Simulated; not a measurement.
# ThSi (CsCl type): from the first guess to the electronic structure

Aim: bring ThSi (CsCl type) to zero pressure, then compute its bands, density of states and charges. This structure was made by substitution into a known type, so it needn't be the compound's stable form.

Method: DFT PBEsol, scalar-relativistic, plane waves, PAW.

### Step 1. Starting point

The structure is cubic, space group Pm-3m (No. 221). The conventional cell has a = 3.729 Å, b = 3.729 Å, c = 3.729 Å, α = 90.00°, β = 90.00°, γ = 90.00°. Th (site symmetry m-3m) has 8 Si at 3.23 Å as nearest neighbours. Si (site symmetry m-3m) is surrounded by 8 Th at 3.23 Å.

Coordinates:

```cif
data_structure
_symmetry_space_group_name_H-M 'P 1'
_symmetry_Int_Tables_number 1
_cell_length_a 3.7287
_cell_length_b 3.7287
_cell_length_c 3.7287
_cell_angle_alpha 90.000
_cell_angle_beta 90.000
_cell_angle_gamma 90.000
_cell_volume 51.84
loop_
_atom_site_label
_atom_site_type_symbol
_atom_site_fract_x
_atom_site_fract_y
_atom_site_fract_z
_atom_site_occupancy
Th1 Th 0.00000 0.00000 0.00000 1
Si1 Si 0.50000 0.50000 0.50000 1
```

### Step 2. The first run

input.yaml

```yaml
crystal:
  lattice:
    - [3.7287269576, 0.0, 0.0]
    - [0.0, 3.7287269576, 0.0]
    - [0.0, 0.0, 3.7287269576]
  atoms:
    - { symbol: Th, position: [0.0, 0.0, 0.0] }
    - { symbol: Si, position: [0.5, 0.5, 0.5] }
basis:
  ecutwfc: 420
  ecutrho_ratio: 4
kpoints:
  mp_grid: { grid: [10, 10, 10] }
hamiltonian:
  xc: pbesol
scf:
  occupations: { method: gaussian, width: 0.05 }
output:
  forces: true
  stress: true
  eigenvalues: true
```

Output (excerpt; [...] marks lines left out):

```text
Warning: RAYON_NUM_THREADS=4 ignored (pool sized by the plan → 4); use --threads N
[...]
Pseudopotentials: kind: paw
Pseudopotential: Th, paw, valence charge 12, recommended cutoff 420 eV (normal), Th.paw
Pseudopotential: Si, paw, valence charge 4, recommended cutoff 420 eV (normal), Si.paw
Functional definition: PBEsol
[...]
Crystal: 2 atoms, lattice volume = 51.842 Å³
Basis set: ecut = 420 eV, 1021 PW (Γ), exchange–correlation on 50×50×50 points (8 copies of the dense FFT grid, shifted against one another)
Bands: 12, of which v1, the nominal top of the filled ones, is band 8 counted from 1 (7 counted from 0)
Symmetry: 48 space group operations
Space group: Pm-3m (ITA 221), of the structure as read, at distance tolerance 3.7e-5 Å
k-points: 56 of 1000
[...]
SCF iter   1: F=—  HF=-13678.293748 eV  |F-HF|=—  |Δ(HF+E_count)|=         —  Δρ=5.08e-3  dr2=1.83e-2  ethr=1.77e-3  ⟨swp⟩=4.2  Hψ=3527  notcnv=0
[...]
SCF iter   6: F=-13678.289852 eV  HF=-13678.289852 eV  |F-HF|=2.38e-10  |Δ(HF+E_count)|=   6.04e-8  Δρ=3.77e-6  dr2=3.13e-9  ethr=6.25e-10  ⟨swp⟩=6.3  Hψ=3488  notcnv=0
[...]
SCF converged after 6 iterations
Free energy (F): -13678.289852 eV
[...]
E sigma→0 (E₀):  -13678.288740 eV
Entropy (-TS):   -0.002224 eV (-1.112 meV/atom)
Fermi energy:    12.145755 eV
[...]
--- Forces (eV/Å), atoms counted from 1 ---
  atom   1  Th    -0.00000000     0.00000000    -0.00000000
  atom   2  Si    -0.00000000    -0.00000000    -0.00000000
[...]
--- Stress (GPa, compression-positive) ---
       -8.914786       0.000000       0.000000
       -0.000000      -8.914786       0.000000
        0.000000       0.000000      -8.914786
  P = ⅓ Tr σ = -8.9148 GPa (-89.148 kbar)
--- Band table (eV; the first three rows and the last of 56) ---
  k-point 0: bands = ["-27.5402", "-5.0305", "-5.0305", "-5.0305", "3.3370", "10.6446", "10.6446", "12.6937", "12.6937", "12.6937", "14.0499", "14.0499"]
[...]
```

Wall time 1.2 s (4 threads of an x86-64 CPU, shared host); peak memory 0.4 GiB.

In short: volume 25.921 Å³/atom, pressure -8.91 GPa, no gap.

### Step 3. Volume 24.625 Å³/atom

Edit input.yaml of step 2 so:

```diff
@@ -2,5 +2,5 @@
   lattice:
-    - [3.7287269576, 0.0, 0.0]
-    - [0.0, 3.7287269576, 0.0]
-    - [0.0, 0.0, 3.7287269576]
+    - [3.6655159842, 0.0, 0.0]
+    - [0.0, 3.6655159842, 0.0]
+    - [0.0, 0.0, 3.6655159842]
   atoms:
```

Output (excerpt; [...] marks lines left out):

```text
Warning: RAYON_NUM_THREADS=4 ignored (pool sized by the plan → 4); use --threads N
[...]
[... 4 set-up lines as earlier in the session ...]
[...]
Crystal: 2 atoms, lattice volume = 49.250 Å³
Basis set: ecut = 420 eV, 949 PW (Γ), exchange–correlation on 50×50×50 points (8 copies of the dense FFT grid, shifted against one another)
Bands: 12, of which v1, the nominal top of the filled ones, is band 8 counted from 1 (7 counted from 0)
[... 2 set-up lines as earlier in the session ...]
k-points: 56 of 1000
[...]
SCF iter   1: F=—  HF=-13678.410780 eV  |F-HF|=—  |Δ(HF+E_count)|=         —  Δρ=5.13e-3  dr2=1.64e-2  ethr=1.77e-3  ⟨swp⟩=4.3  Hψ=3559  notcnv=0
[...]
SCF iter   6: F=-13678.407421 eV  HF=-13678.407421 eV  |F-HF|=1.92e-9  |Δ(HF+E_count)|=   1.05e-7  Δρ=4.07e-6  dr2=5.98e-9  ethr=6.25e-10  ⟨swp⟩=6.5  Hψ=3544  notcnv=0
[...]
SCF converged after 6 iterations
Free energy (F): -13678.407421 eV
[...]
E sigma→0 (E₀):  -13678.406044 eV
Entropy (-TS):   -0.002755 eV (-1.378 meV/atom)
Fermi energy:    12.899404 eV
[...]
--- Forces (eV/Å), atoms counted from 1 ---
  atom   1  Th    -0.00000000    -0.00000000     0.00000000
  atom   2  Si    -0.00000000     0.00000000     0.00000000
[...]
--- Stress (GPa, compression-positive) ---
       -5.465872      -0.000000       0.000000
       -0.000000      -5.465872       0.000000
        0.000000       0.000000      -5.465872
  P = ⅓ Tr σ = -5.4659 GPa (-54.659 kbar)
--- Band table (eV; the first three rows and the last of 56) ---
  k-point 0: bands = ["-26.6358", "-4.1138", "-4.1138", "-4.1138", "3.8990", "11.2602", "11.2602", "13.5064", "13.5064", "13.5064", "14.9192", "14.9192"]
[...]
```

Run time: 1.3 s. Hardware: 4 threads of an x86-64 CPU, shared host; peak memory 0.39 GiB.

In short: volume 24.625 Å³/atom, pressure -5.47 GPa, no gap.

### Step 4. Volume 23.394 Å³/atom

Edit input.yaml of step 3 so:

```diff
@@ -2,5 +2,5 @@
   lattice:
-    - [3.6655159842, 0.0, 0.0]
-    - [0.0, 3.6655159842, 0.0]
-    - [0.0, 0.0, 3.6655159842]
+    - [3.6033765902, 0.0, 0.0]
+    - [0.0, 3.6033765902, 0.0]
+    - [0.0, 0.0, 3.6033765902]
   atoms:
```

Output (excerpt; [...] marks lines left out):

```text
Warning: RAYON_NUM_THREADS=4 ignored (pool sized by the plan → 4); use --threads N
[...]
[... 4 set-up lines as earlier in the session ...]
[...]
Crystal: 2 atoms, lattice volume = 46.787 Å³
Basis set: ecut = 420 eV, 925 PW (Γ), exchange–correlation on 50×50×50 points (8 copies of the dense FFT grid, shifted against one another)
Bands: 12, of which v1, the nominal top of the filled ones, is band 8 counted from 1 (7 counted from 0)
[... 1 set-up line as earlier in the session ...]
Space group: Pm-3m (ITA 221), of the structure as read, at distance tolerance 3.6e-5 Å
k-points: 56 of 1000
[...]
SCF iter   1: F=—  HF=-13678.462959 eV  |F-HF|=—  |Δ(HF+E_count)|=         —  Δρ=5.13e-3  dr2=1.38e-2  ethr=1.77e-3  ⟨swp⟩=4.5  Hψ=3612  notcnv=0
[...]
SCF iter   6: F=-13678.460245 eV  HF=-13678.460245 eV  |F-HF|=3.76e-9  |Δ(HF+E_count)|=   1.09e-7  Δρ=4.28e-6  dr2=8.09e-9  ethr=6.25e-10  ⟨swp⟩=6.6  Hψ=3541  notcnv=0
[...]
SCF converged after 6 iterations
Free energy (F): -13678.460245 eV
[...]
E sigma→0 (E₀):  -13678.458519 eV
Entropy (-TS):   -0.003453 eV (-1.726 meV/atom)
Fermi energy:    13.685967 eV
[...]
--- Forces (eV/Å), atoms counted from 1 ---
  atom   1  Th    -0.00000000     0.00000000     0.00000000
  atom   2  Si    -0.00000000    -0.00000000     0.00000000
[...]
--- Stress (GPa, compression-positive) ---
       -1.233158      -0.000000       0.000000
       -0.000000      -1.233158       0.000000
        0.000000       0.000000      -1.233158
  P = ⅓ Tr σ = -1.2332 GPa (-12.332 kbar)
--- Band table (eV; the first three rows and the last of 56) ---
  k-point 0: bands = ["-25.7037", "-3.1644", "-3.1644", "-3.1644", "4.4959", "11.8995", "11.8995", "14.3591", "14.3591", "14.3591", "15.8175", "15.8175"]
[...]
```

Run time: 1.1 s. Hardware: 4 threads of an x86-64 CPU, shared host; peak memory 0.39 GiB.

Result: volume 23.394 Å³/atom, pressure -1.23 GPa, no gap.

### Step 5. Stepping to 23.092 Å³/atom

Edit input.yaml of step 4 so:

```diff
@@ -2,5 +2,5 @@
   lattice:
-    - [3.6033765902, 0.0, 0.0]
-    - [0.0, 3.6033765902, 0.0]
-    - [0.0, 0.0, 3.6033765902]
+    - [3.5878445569, 0.0, 0.0]
+    - [0.0, 3.5878445569, 0.0]
+    - [0.0, 0.0, 3.5878445569]
   atoms:
```

Output (excerpt; [...] marks lines left out):

```text
Warning: RAYON_NUM_THREADS=4 ignored (pool sized by the plan → 4); use --threads N
[...]
[... 4 set-up lines as earlier in the session ...]
[...]
Crystal: 2 atoms, lattice volume = 46.185 Å³
Basis set: ecut = 420 eV, 895 PW (Γ), exchange–correlation on 48×48×48 points (8 copies of the dense FFT grid, shifted against one another)
Bands: 12, of which v1, the nominal top of the filled ones, is band 8 counted from 1 (7 counted from 0)
[... 2 set-up lines as earlier in the session ...]
k-points: 56 of 1000
[...]
SCF iter   1: F=—  HF=-13678.465150 eV  |F-HF|=—  |Δ(HF+E_count)|=         —  Δρ=5.13e-3  dr2=1.30e-2  ethr=1.77e-3  ⟨swp⟩=4.6  Hψ=3621  notcnv=0
[...]
SCF iter   6: F=-13678.462644 eV  HF=-13678.462644 eV  |F-HF|=3.85e-9  |Δ(HF+E_count)|=   1.13e-7  Δρ=4.21e-6  dr2=8.16e-9  ethr=6.25e-10  ⟨swp⟩=6.6  Hψ=3514  notcnv=0
[...]
SCF converged after 6 iterations
Free energy (F): -13678.462644 eV
[...]
E sigma→0 (E₀):  -13678.460828 eV
Entropy (-TS):   -0.003633 eV (-1.816 meV/atom)
Fermi energy:    13.890051 eV
[...]
--- Forces (eV/Å), atoms counted from 1 ---
  atom   1  Th    -0.00000000     0.00000000    -0.00000000
  atom   2  Si    -0.00000000     0.00000000     0.00000000
[...]
--- Stress (GPa, compression-positive) ---
       -0.030029       0.000000       0.000000
        0.000000      -0.030029       0.000000
        0.000000       0.000000      -0.030029
  P = ⅓ Tr σ = -0.0300 GPa (-0.300 kbar)
--- Band table (eV; the first three rows and the last of 56) ---
  k-point 0: bands = ["-25.4638", "-2.9194", "-2.9194", "-2.9194", "4.6526", "12.0649", "12.0649", "14.5812", "14.5812", "14.5812", "16.0491", "16.0491"]
[...]
```

Run time: 1 s. Hardware: 4 threads of an x86-64 CPU, shared host; peak memory 0.39 GiB.

Result: volume 23.092 Å³/atom, pressure -0.03 GPa, no gap.

### Step 6. The way to zero pressure

| step | level | mesh | relaxed | volume (Å³/atom) | pressure (GPa) |
| --- | --- | --- | --- | --- | --- |
| 2 | PBEsol | 10×10×10 | nothing | 25.921 | -8.91 |
| 3 | PBEsol | 10×10×10 | nothing | 24.625 | -5.47 |
| 4 | PBEsol | 10×10×10 | nothing | 23.394 | -1.23 |
| 5 | PBEsol | 10×10×10 | nothing | 23.092 | -0.03 |

How the cell compares, before and after:

| cell as typed | before | after | change |
| --- | --- | --- | --- |
| a (Å) | 3.729 | 3.588 | -3.8 % |
| b (Å) | 3.729 | 3.588 | -3.8 % |
| c (Å) | 3.729 | 3.588 | -3.8 % |
| volume (Å³/atom) | 25.921 | 23.092 | -10.9 % |
| shortest distance (Å) | 3.229 | 3.107 | -3.8 % |
| space group | Pm-3m | Pm-3m | same |

### Step 7. Bands and density of states at the final cell

Edit input.yaml of step 5 so:

```diff
@@ -13,2 +13,7 @@
   mp_grid: { grid: [10, 10, 10] }
+  band_path:
+    path:
+      - [[0.0, 0.0, 0.0], [0.0, 0.5, 0.0], [0.5, 0.5, 0.0], [0.0, 0.0, 0.0], [0.5, 0.5, 0.5], [0.0, 0.5, 0.0]]
+      - [[0.5, 0.5, 0.5], [0.5, 0.5, 0.0]]
+    npoints: 14
 hamiltonian:
@@ -17,2 +22,3 @@
   occupations: { method: gaussian, width: 0.05 }
+  n_extra_bands: 12
 output:
@@ -21 +27,5 @@
   eigenvalues: true
+  populations: true
+  hubbard: { sites: [{ species: Th, l: f }] }
+  dos: { projected: true, de: 0.02, nscf_kmesh: { grid: [15, 15, 15] } }
+  bader: false
```

Output:

```text
Warning: RAYON_NUM_THREADS=4 ignored (pool sized by the plan → 4); use --threads N
Th: projections on atomic orbitals take those of the free atom [Xe 4f14 5d10] 5f0 6s2 6p6 6d2 7s2, of charge +0.00 (hamiltonian.pseudopotentials.projection_atoms); the dataset's partial waves leave at most 9.8e-5 of an orbital's norm unspanned inside its sphere
scf.n_extra_bands = 12 over 8 filled bands (N_el = 16.0): the run solves 20 bands
Engine: dft, x86_64-unknown-linux-gnu
[... 4 set-up lines as earlier in the session ...]
  exchange = pbesol_x
  correlation = pbesol_c
Crystal: 2 atoms, lattice volume = 46.185 Å³
Basis set: ecut = 420 eV, 895 PW (Γ), exchange–correlation on 48×48×48 points (8 copies of the dense FFT grid, shifted against one another)
Bands: 20, of which v1, the nominal top of the filled ones, is band 8 counted from 1 (7 counted from 0)
[... 2 set-up lines as earlier in the session ...]
k-points: 56 of 1000
Non-local potential: Th, projectors of the file, l = 0: 3, l = 1: 2, l = 2: 2, l = 3: 3
Non-local potential: Si, projectors of the file, l = 0: 2, l = 1: 2, l = 2: 2
PAW form: soft (Blöchl's): semilocal exchange-correlation on the pseudo side does not see the compensation charge
PAW frozen core: Th, regenerated for the run's functional, and the local potential with it (the file was generated under x = pbe(κ = 0.804, μ = 0.2195149727645171), c = pbe(β = 0.06672455060314922))
PAW frozen core: Si, regenerated for the run's functional, and the local potential with it (the file was generated under x = pbe(κ = 0.804, μ = 0.2195149727645171), c = pbe(β = 0.06672455060314922))
PAW one-centre angular grid: Th, 590 points (default); XC on 64 Gauss nodes
PAW one-centre angular grid: Si, 110 points (default); XC on 64 Gauss nodes
Initial density: superposition of atomic densities (neutral atoms: chi_scale 0, normalization atom), corrected by the library's trained network
Initial wavefunctions: pseudopotential atomic-orbital guess
Functional: x = pbesol(κ = 0.804, μ = 0.12345679012345678), c = pbesol(β = 0.046)
SCF iter   1: F=—  HF=-13678.464916 eV  |F-HF|=—  |Δ(HF+E_count)|=         —  Δρ=5.09e-3  dr2=1.32e-2  ethr=1.77e-3  ⟨swp⟩=5.2  Hψ=5364  notcnv=0  defer=68
preconditioner: auto → none  [metal: Δε(μ)=0.022 eV  Ē_g=12.720 eV  σ=0.050 eV  W_gap=0.24  n_scr=6 (ndim 8)  ℏωp=20.4 eV  f_vac=0.000  D(μ)=3.27/eV (n_scr^D=32)  sad-step TF]
SCF iter   2: F=—  HF=-13678.464069 eV  |F-HF|=—  |Δ(HF+E_count)|=   8.47e-4  Δρ=3.39e-3  dr2=6.72e-3  ethr=8.25e-5  ⟨swp⟩=1.2  Hψ=1587  notcnv=0  defer=125
SCF iter   3: F=—  HF=-13678.462597 eV  |F-HF|=—  |Δ(HF+E_count)|=   1.47e-3  Δρ=5.73e-4  dr2=1.02e-4  ethr=4.20e-5  ⟨swp⟩=2.1  Hψ=1599  notcnv=0  defer=125
SCF iter   4: F=—  HF=-13678.462584 eV  |F-HF|=—  |Δ(HF+E_count)|=   1.25e-5  Δρ=1.26e-4  dr2=2.79e-6  ethr=6.39e-7  ⟨swp⟩=2.5  Hψ=1390  notcnv=0  defer=125
SCF iter   5: F=—  HF=-13678.462644 eV  |F-HF|=—  |Δ(HF+E_count)|=   5.96e-5  Δρ=1.00e-5  dr2=3.20e-8  ethr=1.74e-8  ⟨swp⟩=2.2  Hψ=1359  notcnv=0  defer=125
SCF iter   6: F=-13678.462644 eV  HF=-13678.462644 eV  |F-HF|=5.07e-10  |Δ(HF+E_count)|=   1.14e-9  Δρ=1.38e-6  dr2=9.09e-10  ethr=2.00e-10  ⟨swp⟩=7.4  Hψ=4724  notcnv=0
SCF 1 converged in 6 iterations: F = -13678.462644 eV  dr2 = 9.09e-10
NSCF: frozen V_eff on 86 k-points
NSCF: frozen V_eff on 120 k-points
SCF converged after 6 iterations
Free energy (F): -13678.462644 eV
Harris-Foulkes:  -13678.462644 eV  (|F-HF|=5.07e-10)
Internal energy: -13678.459011 eV  (E = F + TS)
E sigma→0 (E₀):  -13678.460827 eV
Entropy (-TS):   -0.003633 eV (-1.817 meV/atom)
Fermi energy:    13.890047 eV
--- Per-component energies (eV) ---
  E_band       = 14.269933
  E_kinetic    = 267.108962
  E_local      = -341.033670  (includes V_loc(G=0)·N_el)
  E_nonlocal   = 186.490618
  E_hartree    = 88.938290
  E_xc         = -441.781636
  E_vxc        = -226.167247  (∫ρ·V_xc dr)
  E_paw        = -12372.872115  (= ΣΔE_a)
  E_vpaw       = -50.005073  (= ΣTr[D̂ρ^β])
  E_aug_tail   = 0.000006  (compensation charges beyond the density's cutoff)
  E_ewald      = -1065.478356
  E_core_change = 0.168889  (= ΣΔE_core)
  E_smearing   = -0.003633  (= −TS)
  E_closure    = -0.000000  (closes the sum)
  Σ components = -13678.462644   (vs F -13678.462644, Δ=0.00e0)
--- Forces (eV/Å), atoms counted from 1 ---
  atom   1  Th    -0.00000000    -0.00000000    -0.00000000
  atom   2  Si     0.00000000    -0.00000000     0.00000000
  max |Σ_I F_I| component: 2.96e-31 eV/Å
--- Stress (GPa, compression-positive) ---
       -0.030085       0.000000       0.000000
        0.000000      -0.030085       0.000000
        0.000000       0.000000      -0.030085
  P = ⅓ Tr σ = -0.0301 GPa (-0.301 kbar)
--- Band table (eV; the first three rows and the last of 56) ---
  k-point 0: bands = ["-25.4639", "-2.9194", "-2.9194", "-2.9194", "4.6526", "12.0649", "12.0649", "14.5812", "14.5812", "14.5812", "16.0491", "16.0491", "16.0491", "16.7976", "18.7108", "18.7108", "18.7108", "18.7318", "18.7318", "18.7318"]
  k-point 1: bands = ["-25.4566", "-3.0899", "-2.9044", "-2.9044", "4.8706", "12.1399", "12.1640", "14.2772", "14.4753", "14.4753", "15.9612", "16.0340", "16.0340", "16.7414", "17.9441", "17.9441", "18.5571", "18.8187", "19.6657", "19.6657"]
  k-point 2: bands = ["-25.4373", "-3.4993", "-2.8647", "-2.8647", "5.4424", "11.9021", "12.3584", "14.1669", "14.1669", "14.1963", "15.7030", "16.0143", "16.0143", "16.6140", "17.4627", "17.4627", "18.5567", "19.0882", "20.6141", "20.6141"]
  k-point 55: bands = ["-25.2393", "-3.8457", "-3.8457", "-3.8457", "8.3062", "9.6140", "9.6140", "9.6140", "16.2077", "16.2077", "16.2077", "16.9451", "16.9451", "16.9451", "17.5509", "20.7594", "20.7594", "20.7594", "22.5139", "22.5139"]
--- Löwdin populations: 2 sites ---
  site symbol       q [e]
     0     Th     11.9468
     1     Si      3.9946
  spilling = 0.003661 (of n_electrons = 16.000000)
--- Occupation matrices: 1 shell (Löwdin-built; ε = 2.00e-2, provisional) ---
  Th0 f_5F: site group Oh (m-3m)
  Th0 f_5F -      Tr n = 0.3106  λ = 0.032 0.032 0.032 0.041 0.041 0.041 0.092  [6× z3 0.17 (T1u 0.50) T1u(0.50) | xyz 1.00 (A2u 1.00) A2u(1.00)]
  Tr n, λ and their labels are of the run-group-symmetrised matrices; stabiliser: 96 of 96 elements of G0×{1,Θ} (closed), max defect 2.4e-16 at τ = 4.2e-3
```

Wall time 2.9 s (4 threads of an x86-64 CPU, shared host); peak memory 0.41 GiB.

Read off: volume 23.092 Å³/atom, pressure -0.03 GPa, a metal on this mesh.

From the band file, the three levels under and over the Fermi level at the path's corners (eV, zero at the Fermi level):

| point | filled | empty |
| --- | --- | --- |
| Γ | -9.24 -1.82 -1.82 | 0.69 0.69 0.69 |
| X | -0.59 -0.58 -0.58 | 0.72 1.92 2.17 |
| M | -1.34 -1.34 -1.16 | 0.54 1.83 1.83 |
| R | -4.28 -4.28 -4.28 | 2.32 2.32 2.32 |

Bands that cross the Fermi level on the path (counted from 0), with the number of crossings: 7: 9, 8: 5.

Counts of states by energy window, in eV from the Fermi level:

| from | to | total | Th 5f | Th 6d | Si 3p | Si 3s |
| --- | --- | --- | --- | --- | --- | --- |
| -7 | -6 | 1.11 | 0.03 | 0.31 | 0.03 | 0.64 |
| -6 | -5 | 0.01 | 0.00 | 0.00 | 0.00 | 0.01 |
| -5 | -4 | 0.10 | 0.00 | 0.03 | 0.04 | 0.00 |
| -4 | -3 | 1.03 | 0.03 | 0.40 | 0.44 | 0.03 |
| -3 | -2 | 1.48 | 0.10 | 0.54 | 0.65 | 0.04 |
| -2 | -1 | 1.57 | 0.17 | 0.66 | 0.61 | 0.04 |
| -1 | 0 | 1.65 | 0.25 | 0.68 | 0.58 | 0.04 |
| 0 | 1 | 2.12 | 0.52 | 0.96 | 0.53 | 0.01 |
| 1 | 2 | 2.78 | 1.94 | 0.55 | 0.08 | 0.01 |
| 2 | 3 | 6.34 | 5.24 | 0.74 | 0.14 | 0.03 |
| 3 | 4 | 5.63 | 4.45 | 0.76 | 0.23 | 0.05 |

The shells' filling, with natural orbitals sorted by occupation:

| shell | channel | electrons | over 0.8 | 0.2 to 0.8 | under 0.2 |
| --- | --- | --- | --- | --- | --- |
| Th 5f (atom 1) | each spin | 0.31 | 0 | 0 | 7 |

### Step 8. Results

| quantity | value |
| --- | --- |
| space group | Pm-3m (No. 221) |
| conventional cell | a = 3.588 Å, b = 3.588 Å, c = 3.588 Å, α = 90.00°, β = 90.00°, γ = 90.00° |
| volume | 23.092 Å³/atom |
| pressure | -0.03 GPa |
| gap | none (metal) |
| states at the Fermi level | 3.0 per eV per cell |

Over the 4 runs shown the cell moved from 25.92 to 23.09 Å³/atom, a change of -10.9 %, where the pressure is zero within 0.03 GPa. Bands cross the Fermi level, so it is a metal at this level; the largest share of the states at the Fermi level is Th 6d (46 % of the projected weight, then Si 3p with 34 %). For elements this heavy, spin–orbit coupling would shift levels and gaps; it isn't included here.
